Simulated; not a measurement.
# RPA@PBE/STO-3G run of GeHF (SMILES [F][GeH])

What is the vertical singlet–triplet gap of GeHF at RPA@PBE/STO-3G? 

Program for the calculation: unnamed code.

60 further runs of the same task are left out: 17 that didn't finish, 43 set aside as unsound or not needed.

### 1 The system as given

GeHF has 3 atoms, charge 0, and is taken as a singlet. SMILES: `[F][GeH]`. The shape is that of a PBE0-D4/def2-TZVP optimisation.

Bond lengths: F1–Ge2 1.757 Å, Ge2–H3 1.609 Å. Angles: F1–Ge2–H3 94.2°.

### 2 The energy at RPA@PBE/STO-3G

molecule.yaml reads:

```yaml
crystal:
  periodic: [false, false, false]
  atoms:
    - {symbol: F, position_ang: [0.672100, 1.012600, 0.469700]}
    - {symbol: Ge, position_ang: [-0.657900, 0.195200, -0.335600]}
    - {symbol: H, position_ang: [-0.025200, -1.272700, -0.147400]}
basis:
  gaussian: {orbitals: STO-3G}
hamiltonian: {xc: pbe}
correlation: {method: rpa, frozen_orbitals: {F: 1, Ge: 9, H: 0}}
accuracy: high
```

Run with:

```
$ dft run molecule.yaml --threads 1 --pin off --max-ram 2610MiB --events-out events.jsonl --progress --plain --runs-dir runs
```

The log of the run:

```text
Warning: RAYON_NUM_THREADS=1 ignored (pool sized by the plan → 1); use --threads N
Functional definition: PBE
  name "PBE"
  parameter kappa = 0.804
  parameter beta = 0.06672455060314922
  exchange = pbe_x(kappa = kappa, mu = beta*pi^2/3)
  correlation = pbe_c(beta = beta)
327 factors; integrals over basis functions are off by at most 4.5e-9 eV
mean field evaluation 1: about -58437.7592 eV, gradient 1.8e2 eV
mean field evaluation 2: about -58437.7560 eV, gradient 1.8e2 eV
mean field evaluation 4: about -58521.0848 eV, gradient 5.3e1 eV
mean field evaluation 8: about -58521.0844 eV, gradient 5.3e1 eV
mean field evaluation 16: about -58545.1808 eV, gradient 3.3e-3 eV
mean field evaluation 32: about -58541.9910 eV, gradient 2.0e1 eV
mean field evaluation 64: about -58430.2145 eV, gradient 1.5e2 eV
mean field evaluation 96: about -58545.1807 eV, gradient 1.1e-1 eV
mean field -58545.18079394 eV, -2151.4957108283 hartree, gradient 2.6e-8 eV, S^2 0.000000; 4 other end points of the search recorded, 0 dependent functions left out
10 core orbitals not correlated: weight in the atoms' cores, before any rotation towards them, 1.000 or more for the frozen orbitals, at most 0.000 for the correlated occupied ones
reference -58511.20838964 eV, -2150.2472479977 hartree; 11, 11 occupied and 3, 3 virtual orbitals, 327 factors
Total energy: -58516.22359075 eV, -2150.4315532390 hartree
```

Wall time 3.3 s (1 thread of Arm Neoverse V1, shared host); peak memory 0.09 GiB.

### 3 The triplet at the same level

in.yaml reads:

```yaml
crystal:
  periodic: [false, false, false]
  atoms:
    - {symbol: F, position_ang: [0.672100, 1.012600, 0.469700]}
    - {symbol: Ge, position_ang: [-0.657900, 0.195200, -0.335600]}
    - {symbol: H, position_ang: [-0.025200, -1.272700, -0.147400]}
basis:
  gaussian: {orbitals: STO-3G}
correlation: {method: rpa, frozen_orbitals: {F: 1, Ge: 9, H: 0}}
hamiltonian: {xc: {name: PBE}}
magnetization: {spin_polarized: true, initial_magnetization: 2}
accuracy: high
```

Run with:

```
$ dft run in.yaml --threads 1 --pin off --max-ram 2610MiB --events-out events.jsonl --progress --plain --runs-dir runs
```

The log of the run, cut to the lines that bear on the results:

```text
Warning: RAYON_NUM_THREADS=1 ignored (pool sized by the plan → 1); use --threads N
[... 2 set-up lines as earlier in the session ...]
[...]
327 factors; integrals over basis functions are off by at most 4.5e-9 eV
[...]
mean field -58543.76254641 eV, -2151.4435911930 hartree, gradient 5.2e-8 eV, S^2 2.000476; 9 other end points of the search recorded, 0 dependent functions left out
10 core orbitals not correlated: weight in the atoms' cores, before any rotation towards them, 1.000 or more for the frozen orbitals, at most 0.000 for the correlated occupied ones
reference -58508.68786796 eV, -2150.1546205347 hartree; 12, 10 occupied and 2, 4 virtual orbitals, 327 factors
Total energy: -58514.52442512 eV, -2150.3691100540 hartree
```

Run time: 8.7 s. Hardware: 1 thread of Arm Neoverse V1, shared host; peak memory 0.12 GiB.

### 4 Summary of results

Level: RPA@PBE/STO-3G, 10 core orbitals frozen.

```
                                        quantity           value
                           singlet: total energy  -2150.43155 Eh
       singlet: RPA correlation energy (valence)      -184.3 mEh
                           triplet: total energy  -2150.36911 Eh
       triplet: RPA correlation energy (valence)      -214.5 mEh
      triplet: ⟨S²⟩ of the reference determinant           2.000
vertical energy of the triplet above the singlet        1.699 eV
```

At this shape the triplet lies 1.70 eV (164 kJ/mol) above the singlet. In a minimal basis such a difference can be off by several eV, whatever the method.
